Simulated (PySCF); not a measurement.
# C2H5Cl3OZr: NMR shieldings

Wanted: NMR shieldings for C2H5Cl3OZr (`CC[O][Zr]([Cl])([Cl])[Cl]`).

Computed with PySCF 2.14.0 and routines of our own; the level stands in each step. Atoms count from 0.

## 1. The starting structure

12 atoms, charge 0, multiplicity 1; geometry from: GFN2-xTB.

## 2. Geometry optimisation at PBE0-D3(BJ)/def2-SVP

The job: settings as JSON, then the geometry in Å.

```
{"job": {"xc": "PBE0", "basis": "def2-SVP", "d3": "d3bj", "grid": 1, "maxiter": 30, "shake": 0.03, "kind": "geom"}, "charge": 0, "multiplicity": 1}
Zr     0.924980    -0.151050    -1.883950
O      0.776290    -0.001520    -0.078300
C     -0.548480     0.073240     0.491550
C     -0.274860     0.028770     2.029480
H     -0.975970     1.014300     0.182510
H     -1.105890    -0.763400     0.147600
H     -1.330700     0.080100     2.493350
H      0.144530    -0.896350     2.319800
H      0.232580     0.866320     2.448200
Cl     2.896400    -0.131720    -2.862840
Cl    -0.323820     1.686880    -2.685860
Cl    -0.299590    -1.888330    -2.550540
```

Started as:

```bash
$ OMP_NUM_THREADS=1 python heavy_run.py task.json out
```

One launch serves the whole session: the jobs run in the order shown.

The program printed:

```text
step   0  E = -1581.19482463  max force = 0.088972
step   1  E = -1581.22551290  max force = 0.026146
step   2  E = -1581.22919776  max force = 0.011185
step   3  E = -1581.23197122  max force = 0.016446
step   4  E = -1581.23298956  max force = 0.011838
step   5  E = -1581.23468911  max force = 0.006434
step   6  E = -1581.23552259  max force = 0.004457
step   7  E = -1581.23651605  max force = 0.003580
step   8  E = -1581.23753302  max force = 0.003691
step   9  E = -1581.23868771  max force = 0.004725
step  10  E = -1581.23939600  max force = 0.005266
step  11  E = -1581.23993288  max force = 0.002718
step  12  E = -1581.24013759  max force = 0.001433
step  13  E = -1581.24022496  max force = 0.000685
step  14  E = -1581.24026082  max force = 0.000709
step  15  E = -1581.24027615  max force = 0.001006
step  16  E = -1581.24028657  max force = 0.000587
step  17  E = -1581.24029099  max force = 0.000618
step  18  E = -1581.24029288  max force = 0.000629
step  19  E = -1581.24029472  max force = 0.000626
step  20  E = -1581.24029605  max force = 0.000621
step  21  E = -1581.24029736  max force = 0.000616
step  22  E = -1581.24029877  max force = 0.000610
step  23  E = -1581.24030009  max force = 0.000604
step  24  E = -1581.24030134  max force = 0.000599
step  25  E = -1581.24030253  max force = 0.000594
step  26  E = -1581.24030367  max force = 0.000589
step  27  E = -1581.24030423  max force = 0.000586
step  28  E = -1581.24030449  max force = 0.000586
step  29  E = -1581.24030469  max force = 0.000584
step  30  E = -1581.24030489  max force = 0.000583
optimisation not converged
```

It took 11 min on 1 thread of Arm Neoverse V1, shared host; peak memory 0.61 GiB.

Along the way:

```
step  energy from step 0 (eV)  largest force component (eV/Å)
   0                   0.0000                          4.5751
   1                  -0.8351                          1.3445
   2                  -0.9353                          0.5752
   3                  -1.0108                          0.8457
   4                  -1.0385                          0.6087
   5                  -1.0848                          0.3308
   6                  -1.1074                          0.2292
   7                  -1.1345                          0.1841
   8                  -1.1622                          0.1898
   9                  -1.1936                          0.2430
  10                  -1.2128                          0.2708
  11                  -1.2275                          0.1398
  12                  -1.2330                          0.0737
  13                  -1.2354                          0.0352
  14                  -1.2364                          0.0365
  15                  -1.2368                          0.0517
  16                  -1.2371                          0.0302
  17                  -1.2372                          0.0318
  18                  -1.2373                          0.0323
  19                  -1.2373                          0.0322
  20                  -1.2373                          0.0319
  21                  -1.2374                          0.0317
  22                  -1.2374                          0.0314
  23                  -1.2375                          0.0311
  24                  -1.2375                          0.0308
  25                  -1.2375                          0.0305
  26                  -1.2375                          0.0303
  27                  -1.2376                          0.0301
  28                  -1.2376                          0.0301
  29                  -1.2376                          0.0300
  30                  -1.2376                          0.0300
```

Close pairs (by a distance rule), those that changed most:

```
    bond  before (Å)  after (Å)  change (Å)
  Zr0–C2       2.804      3.270      +0.466
 Zr0–Cl9       2.201      2.350      +0.149
Zr0–Cl11       2.228      2.343      +0.115
   C3–H6       1.154      1.100      -0.054
  Zr0–O1       1.818      1.870      +0.052
   C2–C3       1.563      1.511      -0.052
   C3–H7       1.056      1.100      +0.044
   O1–C2       1.444      1.401      -0.043
```

The final coordinates are the input of the step that follows.

The optimisation stopped before it met its thresholds, so this geometry is not quite a stationary point, and what follows inherits that.

```
                         at the end point                value
  point group (found at 0.08 Å tolerance)                   C1
rotational constants (GHz, main isotopes)  0.951, 0.664, 0.653
                        dipole moment (D)                 3.71
```

## 3. NMR shieldings: PBE0/pcSseg-1 Zr:us-x2c-TZVPall-2c Cl:us-pcSseg-1, spin–orbit

The job: settings as JSON, then the geometry in Å.

```
{"job": {"kind": "hnmr", "xc": "PBE0", "basis": {"default": "pcSseg-1", "Zr": "us-x2c-TZVPall-2c", "Cl": "us-pcSseg-1"}, "rel": "so"}, "charge": 0, "multiplicity": 1}
Zr     0.634079    -0.405046    -2.073861
O     -0.238458    -0.006026    -0.469286
C     -0.912769     0.261577     0.729293
C      0.041740     0.262130     1.900891
H     -1.420373     1.236138     0.627242
H     -1.696120    -0.504312     0.861975
H     -0.502442     0.468584     2.834402
H      0.534949    -0.716614     1.998600
H      0.818419     1.030748     1.774136
Cl     2.958898    -0.355317    -1.731429
Cl    -0.049076     1.185526    -3.651736
Cl    -0.053377    -2.540148    -2.749227
```

Level: PBE0/pcSseg-1 Zr:us-x2c-TZVPall-2c Cl:us-pcSseg-1 GIAO NMR shielding, X2C with spin-orbit coupling, screened-nuclear two-electron part, Gaussian nuclei, gas phase.

The program printed:

```text
spin-free SCF
coarse grid: 55056 points
cycle   1  E = -5136.9796987490  dE =  3.505e-01  |g| = 9.357e-01  |ddm| = 2.784e+01
cycle   2  E = -5135.5063040058  dE =  1.473e+00  |g| = 2.965e+00  |ddm| = 1.985e+00
cycle   3  E = -5137.1433232969  dE = -1.637e+00  |g| = 2.642e-01  |ddm| = 1.513e+00
cycle   4  E = -5137.1561680924  dE = -1.284e-02  |g| = 1.181e-01  |ddm| = 3.052e-01
cycle   5  E = -5137.1586197886  dE = -2.452e-03  |g| = 3.620e-02  |ddm| = 8.380e-02
cycle   6  E = -5137.1588907783  dE = -2.710e-04  |g| = 1.401e-02  |ddm| = 4.179e-02
cycle   7  E = -5137.1589327047  dE = -4.193e-05  |g| = 3.033e-03  |ddm| = 1.132e-02
cycle   8  E = -5137.1589345640  dE = -1.859e-06  |g| = 6.188e-04  |ddm| = 2.324e-03
final grid: 110128 points
cycle   9  E = -5137.1580680807  dE = -4.070e-07  |g| = 1.327e-03  |ddm| = 1.891e-03
cycle  10  E = -5137.1580671775  dE =  9.032e-07  |g| = 2.293e-03  |ddm| = 2.611e-03
cycle  11  E = -5137.1580683383  dE = -1.161e-06  |g| = 3.483e-04  |ddm| = 1.927e-03
cycle  12  E = -5137.1580683517  dE = -1.346e-08  |g| = 2.324e-04  |ddm| = 2.706e-04
cycle  13  E = -5137.1580683611  dE = -9.397e-09  |g| = 4.047e-05  |ddm| = 1.433e-04
converged SCF energy = -5137.1580683611
two-component SCF
cycle   1  E = -5136.9969936059  dE = -5.137e+03  |FDS-SDF| = 1.742e+01
cycle   2  E = -5137.3487973385  dE = -3.518e-01  |FDS-SDF| = 1.502e-01
cycle   3  E = -5137.3489570405  dE = -1.597e-04  |FDS-SDF| = 4.155e-03
cycle   4  E = -5137.3489602923  dE = -3.252e-06  |FDS-SDF| = 2.173e-03
cycle   5  E = -5137.3489607372  dE = -4.449e-07  |FDS-SDF| = 9.041e-04
cycle   6  E = -5137.3489609321  dE = -1.949e-07  |FDS-SDF| = 5.278e-04
cycle   7  E = -5137.3489610160  dE = -8.388e-08  |FDS-SDF| = 1.402e-04
cycle   8  E = -5137.3489610213  dE = -5.307e-09  |FDS-SDF| = 8.307e-05
converged, E = -5137.3489610213

Field gradients (au) and densities at the nuclei (bohr^-3)
atom        Vxx        Vyy        Vzz        centre      nuclear mean
  0 Zr     0.1240     0.2291    -0.3531      67655.802      67511.832
  1 O     -0.6713    -0.6727     1.3440        282.260        282.259
  2 C     -0.2145    -0.2589     0.4734        114.387        114.387
  3 C     -0.0230    -0.0435     0.0665        114.432        114.432
  4 H     -0.1273    -0.1467     0.2740          0.388          0.388
  5 H     -0.1272    -0.1467     0.2739          0.388          0.388
  6 H     -0.1410    -0.1505     0.2915          0.378          0.378
  7 H     -0.1405    -0.1491     0.2896          0.379          0.379
  8 H     -0.1408    -0.1493     0.2901          0.379          0.379
  9 Cl    -0.2126    -0.3834     0.5960       3266.588       3266.487
 10 Cl    -0.2050    -0.3898     0.5948       3266.591       3266.490
 11 Cl    -0.2149    -0.3807     0.5956       3266.592       3266.491
without picture change
  0 Zr                          -0.3576                    117508.817

Core orbital energies (eV)
atom   shell        mean    spread
  0 Zr 1s       -17875.193   0.000
  0 Zr 2s        -2496.442   0.000
  0 Zr 3s         -418.299   0.000
  0 Zr 4s          -59.453   0.000
  0 Zr 2p1/2     -2283.185   0.000
  0 Zr 2p3/2     -2197.490   0.002
  0 Zr 3p1/2      -338.575   0.000
  0 Zr 3p3/2      -324.726   0.004
  0 Zr 4p1/2       -37.443   0.000
  0 Zr 4p3/2       -35.658   0.101
  0 Zr 3d3/2      -184.259   0.004
  0 Zr 3d5/2      -181.792   0.004
  9 Cl 1s        -2777.181   0.000
  9 Cl 2s         -261.028   0.000
  9 Cl 3s          -23.072   0.000
  9 Cl 2p1/2      -198.687   0.000
  9 Cl 2p3/2      -197.014   0.040
 10 Cl 1s        -2777.193   0.000
 10 Cl 2s         -261.042   0.000
 10 Cl 3s          -23.099   0.000
 10 Cl 2p1/2      -198.701   0.000
 10 Cl 2p3/2      -197.028   0.041
 11 Cl 1s        -2777.197   0.000
 11 Cl 2s         -261.046   0.000
 11 Cl 3s          -23.102   0.000
 11 Cl 2p1/2      -198.705   0.000
 11 Cl 2p3/2      -197.032   0.041

vertical triplet (scalar unrestricted SCF): 5.525 eV

Shielding tensors (ppm)
atom      isotropic    diamagn.    paramagn.     s11        s22        s33       span
  0 Zr     1455.32     3545.11    -2089.79    1035.32    1642.60    1688.03     652.71
  1 O         1.66      402.54     -400.89    -134.23    -110.76     249.96     384.19
  2 C       107.01      243.11     -136.11      69.51      83.62     167.89      98.38
  3 C       164.15      248.72      -84.58     145.15     164.62     182.67      37.52
  4 H        26.82       28.94       -2.12      22.38      27.33      30.77       8.39
  5 H        26.80       29.03       -2.22      22.40      27.34      30.66       8.26
  6 H        30.17       27.60        2.56      26.49      27.02      36.99      10.49
  7 H        29.68       29.96       -0.28      26.75      28.21      34.08       7.33
  8 H        29.64       29.87       -0.23      26.66      28.15      34.11       7.44
  9 Cl      499.64     1132.00     -632.37     128.41     335.96    1034.54     906.13
 10 Cl      491.73     1131.64     -639.90     112.00     330.41    1032.79     920.79
 11 Cl      491.16     1131.73     -640.57     117.59     321.84    1034.06     916.47
```

Run time: 9.3 min. Hardware: 1 thread of Arm Neoverse V1, shared host; peak memory 1.8 GiB.

From this job:

```
                       quantity       value
energy from spin-orbit coupling  -0.1909 Eh
```

## 4. NMR shieldings: PBE0/pcSseg-1 Zr:us-x2c-TZVPall-2c Cl:us-pcSseg-1, spin-free

Settings changed since step 3:

```diff
@@ -1,2 +1,2 @@
-{"job": {"kind": "hnmr", "xc": "PBE0", "basis": {"default": "pcSseg-1", "Zr": "us-x2c-TZVPall-2c", "Cl": "us-pcSseg-1"}, "rel": "so"}, "charge": 0, "multiplicity": 1}
+{"job": {"kind": "hnmr", "xc": "PBE0", "basis": {"default": "pcSseg-1", "Zr": "us-x2c-TZVPall-2c", "Cl": "us-pcSseg-1"}, "rel": "sf"}, "charge": 0, "multiplicity": 1}
 Zr     0.634079    -0.405046    -2.073861
```

With the program's defaults for keys left out, this is: PBE0/pcSseg-1 Zr:us-x2c-TZVPall-2c Cl:us-pcSseg-1 GIAO NMR shielding, spin-free X2C, Gaussian nuclei, gas phase.

The program printed:

```text
spin-free SCF
coarse grid: 55056 points
cycle   1  E = -5136.9796987490  dE =  3.505e-01  |g| = 9.357e-01  |ddm| = 2.784e+01
cycle   2  E = -5135.5063040058  dE =  1.473e+00  |g| = 2.965e+00  |ddm| = 1.985e+00
cycle   3  E = -5137.1433232969  dE = -1.637e+00  |g| = 2.642e-01  |ddm| = 1.513e+00
cycle   4  E = -5137.1561680924  dE = -1.284e-02  |g| = 1.181e-01  |ddm| = 3.052e-01
cycle   5  E = -5137.1586197886  dE = -2.452e-03  |g| = 3.620e-02  |ddm| = 8.380e-02
cycle   6  E = -5137.1588907783  dE = -2.710e-04  |g| = 1.401e-02  |ddm| = 4.179e-02
cycle   7  E = -5137.1589327047  dE = -4.193e-05  |g| = 3.033e-03  |ddm| = 1.132e-02
cycle   8  E = -5137.1589345640  dE = -1.859e-06  |g| = 6.188e-04  |ddm| = 2.324e-03
final grid: 110128 points
cycle   9  E = -5137.1580680807  dE = -4.070e-07  |g| = 1.327e-03  |ddm| = 1.891e-03
cycle  10  E = -5137.1580671775  dE =  9.032e-07  |g| = 2.293e-03  |ddm| = 2.611e-03
cycle  11  E = -5137.1580683383  dE = -1.161e-06  |g| = 3.483e-04  |ddm| = 1.927e-03
cycle  12  E = -5137.1580683517  dE = -1.346e-08  |g| = 2.324e-04  |ddm| = 2.706e-04
cycle  13  E = -5137.1580683611  dE = -9.397e-09  |g| = 4.047e-05  |ddm| = 1.433e-04
converged SCF energy = -5137.1580683611
check of the scalar solution
cycle   1  E = -5137.1580683611  dE = -5.137e+03  |FDS-SDF| = 1.436e+00
cycle   2  E = -5137.1582372009  dE = -1.688e-04  |FDS-SDF| = 8.745e-04
cycle   3  E = -5137.1582372001  dE =  7.813e-10  |FDS-SDF| = 9.541e-05
cycle   4  E = -5137.1582371982  dE =  1.914e-09  |FDS-SDF| = 1.384e-04
cycle   5  E = -5137.1582372018  dE = -3.643e-09  |FDS-SDF| = 1.283e-05
converged, E = -5137.1582372018

Field gradients (au) and densities at the nuclei (bohr^-3)
atom        Vxx        Vyy        Vzz        centre      nuclear mean
  0 Zr     0.1240     0.2290    -0.3530      67639.990      67496.021
  1 O     -0.6712    -0.6726     1.3438        282.260        282.259
  2 C     -0.2145    -0.2589     0.4734        114.387        114.387
  3 C     -0.0230    -0.0435     0.0665        114.432        114.432
  4 H     -0.1273    -0.1467     0.2740          0.388          0.388
  5 H     -0.1272    -0.1467     0.2739          0.388          0.388
  6 H     -0.1410    -0.1505     0.2915          0.378          0.378
  7 H     -0.1405    -0.1491     0.2896          0.379          0.379
  8 H     -0.1408    -0.1493     0.2901          0.379          0.379
  9 Cl    -0.2122    -0.3831     0.5953       3266.604       3266.503
 10 Cl    -0.2046    -0.3894     0.5941       3266.607       3266.506
 11 Cl    -0.2146    -0.3803     0.5949       3266.608       3266.507
without picture change
  0 Zr                          -0.3579                    117510.650

Core orbital energies (eV)
atom   shell        mean    spread
  0 Zr 1s       -17875.639   0.000
  0 Zr 2s        -2496.528   0.000
  0 Zr 3s         -418.318   0.000
  0 Zr 4s          -59.457   0.000
  0 Zr 2p        -2225.428   0.004
  0 Zr 3p         -329.242   0.006
  0 Zr 4p          -36.240   0.149
  0 Zr 3d         -182.785   0.006
  9 Cl 1s        -2777.180   0.000
  9 Cl 2s         -261.027   0.000
  9 Cl 3s          -23.072   0.000
  9 Cl 2p         -197.571   0.065
 10 Cl 1s        -2777.192   0.000
 10 Cl 2s         -261.042   0.000
 10 Cl 3s          -23.099   0.000
 10 Cl 2p         -197.585   0.066
 11 Cl 1s        -2777.196   0.000
 11 Cl 2s         -261.045   0.000
 11 Cl 3s          -23.102   0.000
 11 Cl 2p         -197.589   0.066

Shielding tensors (ppm)
atom      isotropic    diamagn.    paramagn.     s11        s22        s33       span
  0 Zr     1083.71     3762.33    -2678.62     672.10    1267.42    1311.61     639.51
  1 O         7.91      402.33     -394.42    -124.55    -101.42     249.69     374.25
  2 C       106.72      242.86     -136.14      69.29      83.42     167.45      98.16
  3 C       163.68      248.41      -84.74     144.81     164.08     182.15      37.34
  4 H        26.89       28.94       -2.05      22.47      27.42      30.78       8.31
  5 H        26.86       29.03       -2.16      22.50      27.41      30.67       8.17
  6 H        30.20       27.61        2.59      26.55      27.05      37.00      10.45
  7 H        29.68       29.96       -0.28      26.75      28.18      34.10       7.35
  8 H        29.63       29.87       -0.24      26.66      28.13      34.12       7.46
  9 Cl      468.21     1150.87     -682.66      94.45     305.01    1005.17     910.72
 10 Cl      460.24     1150.51     -690.27      77.87     299.41    1003.44     925.57
 11 Cl      459.63     1150.60     -690.97      83.48     290.67    1004.74     921.26
```

It took 2.5 min on 1 thread of Arm Neoverse V1, shared host; peak memory 1.4 GiB.

## 5. Shieldings side by side

```
                                                                  run     Zr0   Cl11   Cl10    Cl9   O1     C3     C2     time
step 3, PBE0/pcSseg-1 Zr:us-x2c-TZVPall-2c Cl:us-pcSseg-1, spin–orbit  1455.3  491.2  491.7  499.6  1.7  164.1  107.0  9.3 min
 step 4, PBE0/pcSseg-1 Zr:us-x2c-TZVPall-2c Cl:us-pcSseg-1, spin-free  1083.7  459.6  460.2  468.2  7.9  163.7  106.7  2.5 min
```

## 6. What came out

| quantity | value |
| --- | --- |
| point group | C1 |
| rotational constants (main isotopes) | 0.95, 0.66, 0.65 GHz |
| energy from spin-orbit coupling (step 3, PBE0/pcSseg-1 Zr:us-x2c-TZVPall-2c Cl:us-pcSseg-1, spin–orbit) | -0.1909 Eh |
| shieldings (step 3, PBE0/pcSseg-1 Zr:us-x2c-TZVPall-2c Cl:us-pcSseg-1, spin–orbit) | Zr0 1455.3, O1 1.7, C2 107.0, C3 164.1, Cl9 499.6, Cl10 491.7, Cl11 491.2 ppm |
| shieldings (step 4, PBE0/pcSseg-1 Zr:us-x2c-TZVPall-2c Cl:us-pcSseg-1, spin-free) | Zr0 1083.7, O1 7.9, C2 106.7, C3 163.7, Cl9 468.2, Cl10 460.2, Cl11 459.6 ppm |

What this shows: The start was shaken at random, so part of the energy gained undoes that. The optimisation took 30 steps and gained 1.238 eV; among the close pairs (by a distance rule), Zr0–C2 changed most, from 2.804 to 3.270 Å. A contracted two-component basis is stiff near heavy nuclei, so the absolute shieldings of the heavy atoms from it are rough. Zr0 moves most between the runs, by 372 ppm; the labels say what changes from run to run.
